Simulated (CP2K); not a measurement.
**C2F3Si (SMILES [C]#C[Si](F)(F)F) at UB3LYP/6-31G(d) (spherical functions)**

What is the vertical ionisation energy of C2F3Si at UB3LYP/6-31G* (spherical functions)? 

The results are computed with CP2K 2026.2.

7 further runs of the same task are left out: 6 that didn't finish, 1 set aside as unsound or not needed.

## 1. The molecule

C2F3Si has 6 atoms, charge 0, and is taken as a doublet. As SMILES, `[C]#C[Si](F)(F)F`. The coordinates come from a PBE0-D4/def2-TZVP relaxation.

Bond lengths: C1–C2 1.209 Å, C2–Si3 1.796 Å, Si3–F4 1.568 Å, Si3–F5 1.568 Å, Si3–F6 1.568 Å. Angles: C1–C2–Si3 180.0°, C2–Si3–F4 110.5°, C2–Si3–F5 110.4°, C2–Si3–F6 110.5°, F4–Si3–F5 108.5°, F4–Si3–F6 108.5°, F5–Si3–F6 108.5°.

## 2. The energy at UB3LYP/6-31G(d) (spherical functions)

Input file molecule.xyz:

```xyz
6

C     -0.330200    -2.361200     0.703200
C     -0.165800    -1.214800     0.356500
Si     0.078600     0.488400    -0.158600
F     -1.011900     0.906200    -1.204900
F      1.491100     0.664500    -0.816000
F     -0.019800     1.452900     1.073600
```

Input file gas.inp:

```
&GLOBAL
  PROJECT gas
  RUN_TYPE ENERGY
  PRINT_LEVEL MEDIUM
&END GLOBAL
&FORCE_EVAL
  METHOD QUICKSTEP
  &DFT
    BASIS_SET_FILE_NAME ./6_31gs.basis
    POTENTIAL_FILE_NAME POTENTIAL
    CHARGE 0
    MULTIPLICITY 2
    SPIN_POLARIZED T
    &QS
      METHOD GAPW
      EPS_DEFAULT 1.0E-10
    &END QS
    &MGRID
      CUTOFF 280
      REL_CUTOFF 50
      NGRIDS 4
    &END MGRID
    &POISSON
      PERIODIC NONE
      POISSON_SOLVER MULTIPOLE
    &END POISSON
    &SCF
      SCF_GUESS ATOMIC
      EPS_SCF 1.0E-06
      MAX_SCF 60
      ADDED_MOS 3
      &DIAGONALIZATION
        ALGORITHM STANDARD
      &END DIAGONALIZATION
      &MIXING
        METHOD DIRECT_P_MIXING
        ALPHA 0.4
      &END MIXING
    &END SCF
    &XC
      &XC_FUNCTIONAL
        &HYB_GGA_XC_B3LYP
        &END HYB_GGA_XC_B3LYP
      &END XC_FUNCTIONAL
      &HF
        FRACTION 0.2
        &SCREENING
          EPS_SCHWARZ 1.0E-10
          SCREEN_ON_INITIAL_P F
        &END SCREENING
        &INTERACTION_POTENTIAL
          POTENTIAL_TYPE COULOMB
        &END INTERACTION_POTENTIAL
        &MEMORY
          MAX_MEMORY 1050
        &END MEMORY
      &END HF
    &END XC
    &PRINT
      &MOMENTS
        PERIODIC F
        REFERENCE COM
        MAX_MOMENT 1
      &END MOMENTS
      &MO ON
        ENERGIES T
        OCCUPATION_NUMBERS T
        NDIGITS 6
        &EACH
          QS_SCF 0
        &END EACH
        ADD_LAST NUMERIC
      &END MO
      &LOWDIN ON
      &END LOWDIN
      &HIRSHFELD OFF
      &END HIRSHFELD
    &END PRINT
  &END DFT
  &SUBSYS
    &CELL
      ABC [angstrom] 9.5 10.8 9.3
      PERIODIC NONE
    &END CELL
    &TOPOLOGY
      COORD_FILE_NAME molecule.xyz
      COORD_FILE_FORMAT XYZ
      &CENTER_COORDINATES
      &END CENTER_COORDINATES
    &END TOPOLOGY
    &KIND C
      BASIS_SET 6-31Gs
      POTENTIAL ALL
      LEBEDEV_GRID 194
      RADIAL_GRID 100
    &END KIND
    &KIND Si
      BASIS_SET 6-31Gs
      POTENTIAL ALL
      LEBEDEV_GRID 194
      RADIAL_GRID 100
    &END KIND
    &KIND F
      BASIS_SET 6-31Gs
      POTENTIAL ALL
      LEBEDEV_GRID 194
      RADIAL_GRID 100
    &END KIND
  &END SUBSYS
&END FORCE_EVAL
```

The run is started by

```console
OMP_NUM_THREADS=1 cp2k.psmp -i gas.inp -o gas.out
```

The log of the run:

```text
CP2K| version string:                                       CP2K version 2026.2
[...]
 GLOBAL| Method name                                                        CP2K
[...]
 GLOBAL| Run type                                                         ENERGY
[...]
 DFT| Spin unrestricted (spin-polarized) Kohn-Sham calculation               UKS
 DFT| Multiplicity                                                             2
[...]
 DFT| Charge                                                                   0
[...]
 FUNCTIONAL| HYB_GGA_XC_B3LYP:
[...]
 QS| Method:                                                                GAPW
[...]
 QS| Density cutoff [a.u.]:                                                140.0
[...]
 QS| Relative density cutoff [a.u.]:                                        25.0
[...]
                             - Atoms:                                          6
[...]
                             - Spherical basis functions:                     88
[...]
 Number of electrons:                                                         27
[...]
     1 P_Mix/Diag. 0.40E+00    4.9     0.30454508      -666.0015369842 -6.66E+02
[...]
    23 DIIS/Diag.  0.59E-06    2.0     0.00000019      -665.2338570758 -1.64E-11
  *** SCF run converged in    23 steps ***
[...]
  Overlap energy of the core charge distribution:               0.00005762437881
  Self energy of the core charge distribution:               -497.57606953722456
  Core Hamiltonian energy:                                   -190.32346753328943
  Hartree energy:                                              72.83396503922441
  Exchange-correlation energy:                                -16.42365992758614
  Hartree-Fock Exchange energy:                               -12.21715736973811
[...]
  Ideal and single determinant S**2 :                    0.750000       0.775320
[...]
                     Mulliken Population Analysis
 #  Atom  Element  Kind  Atomic population (alpha,beta) Net charge  Spin moment
       1     C        1         3.574733     2.454038    -0.028771     1.120694
       2     C        1         2.957003     3.103504    -0.060508    -0.146501
       3     Si       2         6.426438     6.401626     1.171936     0.024812
       4     F        3         4.680629     4.680297    -0.360927     0.000332
       5     F        3         4.680525     4.680196    -0.360721     0.000329
       6     F        3         4.680672     4.680338    -0.361010     0.000333
 # Total charge and spin       27.000000    26.000000     0.000000     1.000000
[...]
  Dipole moment [Debye]
    X= -0.1777754E+00 Y= -0.1248233E+01 Z=  0.3793689E+00  Total=      1.3166662
 ENERGY| Total FORCE_EVAL ( QS ) energy [hartree]           -665.233857075756760
[...]
```

It took 50 s on 1 thread of Arm Neoverse V2, shared host; peak memory 0.72 GiB.

## 3. The singlet cation at the same level

Input file run.inp:

```
&GLOBAL
   PROJECT run
   RUN_TYPE ENERGY
   PRINT_LEVEL MEDIUM
&END

&FORCE_EVAL
   METHOD QUICKSTEP
   &DFT
      BASIS_SET_FILE_NAME ./6_31gs.basis
      POTENTIAL_FILE_NAME POTENTIAL
      CHARGE 1
      # Quickstep
      &QS
         METHOD GAPW
         EPS_DEFAULT 1.0E-10
      &END
      # plane-wave cutoff in Ry
      &MGRID
         CUTOFF 280
         REL_CUTOFF 50
         NGRIDS 4
      &END
      # isolated system
      &POISSON
         PERIODIC NONE
         POISSON_SOLVER MULTIPOLE
      &END
      # self-consistent field
      &SCF
         SCF_GUESS ATOMIC
         EPS_SCF 1.0E-07
         MAX_SCF 40
         &OT
            MINIMIZER DIIS
            PRECONDITIONER FULL_ALL
         &END
         &OUTER_SCF
            EPS_SCF 1.0E-07
            MAX_SCF 10
         &END
      &END
      # functional
      &XC
         &XC_FUNCTIONAL
            &HYB_GGA_XC_B3LYP
            &END
         &END
         # exact exchange
         &HF
            FRACTION 0.2
            &SCREENING
               EPS_SCHWARZ 1.0E-10
            &END
            &MEMORY
               MAX_MEMORY 1050
            &END
         &END
      &END
      # extra output
      &PRINT
         &MOMENTS
            PERIODIC F
            REFERENCE COM
            MAX_MOMENT 1
         &END
         &MO_CUBES
            NLUMO 3
            NHOMO -1
            WRITE_CUBE F
         &END
         &LOWDIN ON
         &END
         &HIRSHFELD OFF
         &END
         &MO_MOLDEN ON
            NDIGITS 8
            NLUMO 3
         &END
      &END
   &END
   # atoms, cell and kinds
   &SUBSYS
      &CELL
         ABC 9.5 10.8 9.3
         PERIODIC NONE
      &END
      &COORD
         C      4.180200     3.492950     5.418850
         C      4.344600     4.639350     5.072150
         Si     4.589000     6.342550     4.557050
         F      3.498500     6.760350     3.510750
         F      6.001500     6.518650     3.899650
         F      4.490600     7.307050     5.789250
      &END
      &KIND C
         BASIS_SET 6-31Gs
         POTENTIAL ALL
         LEBEDEV_GRID 194
         RADIAL_GRID 100
      &END
      &KIND Si
         BASIS_SET 6-31Gs
         POTENTIAL ALL
         LEBEDEV_GRID 194
         RADIAL_GRID 100
      &END
      &KIND F
         BASIS_SET 6-31Gs
         POTENTIAL ALL
         LEBEDEV_GRID 194
         RADIAL_GRID 100
      &END
   &END
&END
```

The run is started by

```console
OMP_NUM_THREADS=1 cp2k.psmp run.inp > run.out
```

The log of the run:

```text
CP2K| version string:                                       CP2K version 2026.2
[...]
 GLOBAL| Method name                                                        CP2K
[...]
 GLOBAL| Run type                                                         ENERGY
[...]
 DFT| Spin restricted Kohn-Sham (RKS) calculation                            RKS
 DFT| Multiplicity                                                             1
[...]
 DFT| Charge                                                                   1
[...]
 FUNCTIONAL| HYB_GGA_XC_B3LYP:
[...]
 QS| Method:                                                                GAPW
[...]
 QS| Density cutoff [a.u.]:                                                140.0
[...]
 QS| Relative density cutoff [a.u.]:                                        25.0
[...]
                             - Atoms:                                          6
[...]
                             - Spherical basis functions:                     88
[...]
 Number of electrons:                                                         52
[...]
     1 OT DIIS     0.15E+00    4.1     0.48048505      -617.1336273465 -6.17E+02
[...]
    37 OT DIIS     0.15E+00    1.1     0.00000009      -664.7283363619 -1.24E-10
  *** SCF run converged in    37 steps ***
[...]
  Overlap energy of the core charge distribution:               0.00005762437881
  Self energy of the core charge distribution:               -497.57606953722456
  Core Hamiltonian energy:                                   -190.83885282837502
  Hartree energy:                                              73.47339474959568
  Exchange-correlation energy:                                -16.11313490600520
  Hartree-Fock Exchange energy:                               -12.12161893346292
[...]
                     Mulliken Population Analysis
 #  Atom  Element  Kind  Atomic population                           Net charge
       1     C        1          5.645782                              0.354218
       2     C        1          5.833090                              0.166910
       3     Si       2         12.715833                              1.284167
       4     F        3          9.282222                             -0.282222
       5     F        3          9.260825                             -0.260825
       6     F        3          9.262248                             -0.262248
 # Total charge                             52.000000                  1.000000
[...]
  Dipole moment [Debye]
    X=  0.6561740E-01 Y= -0.6509407E+01 Z=  0.2735816E+01  Total=      7.0612593
[...]
 HOMO - LUMO gap [eV] :    1.163754
 ENERGY| Total FORCE_EVAL ( QS ) energy [hartree]           -664.728336361907850
[...]
```

Wall time 94 s (1 thread of Arm Neoverse V2, shared host); peak memory 0.59 GiB.

## 4. Summary of results

At UB3LYP/6-31G* (spherical functions):

```
                                          quantity          value
                      doublet C2F3Si: total energy  -665.23386 Eh
                     doublet C2F3Si: dipole moment         1.32 D
doublet C2F3Si: HOMO energy (highest over α and β)       -8.80 eV
 doublet C2F3Si: LUMO energy (lowest over α and β)       -5.71 eV
                              doublet C2F3Si: ⟨S²⟩          0.775
                      singlet cation: total energy  -664.72834 Eh
                       singlet cation: HOMO energy      -17.24 eV
                       singlet cation: LUMO energy      -16.08 eV
                     singlet cation: HOMO–LUMO gap        1.16 eV
vertical ionisation energy (to the singlet cation)      13.756 eV
```

The vertical ionisation energy comes to 13.76 eV (317 kcal/mol). Only the singlet of the ionised species was computed; a triplet could lie lower.
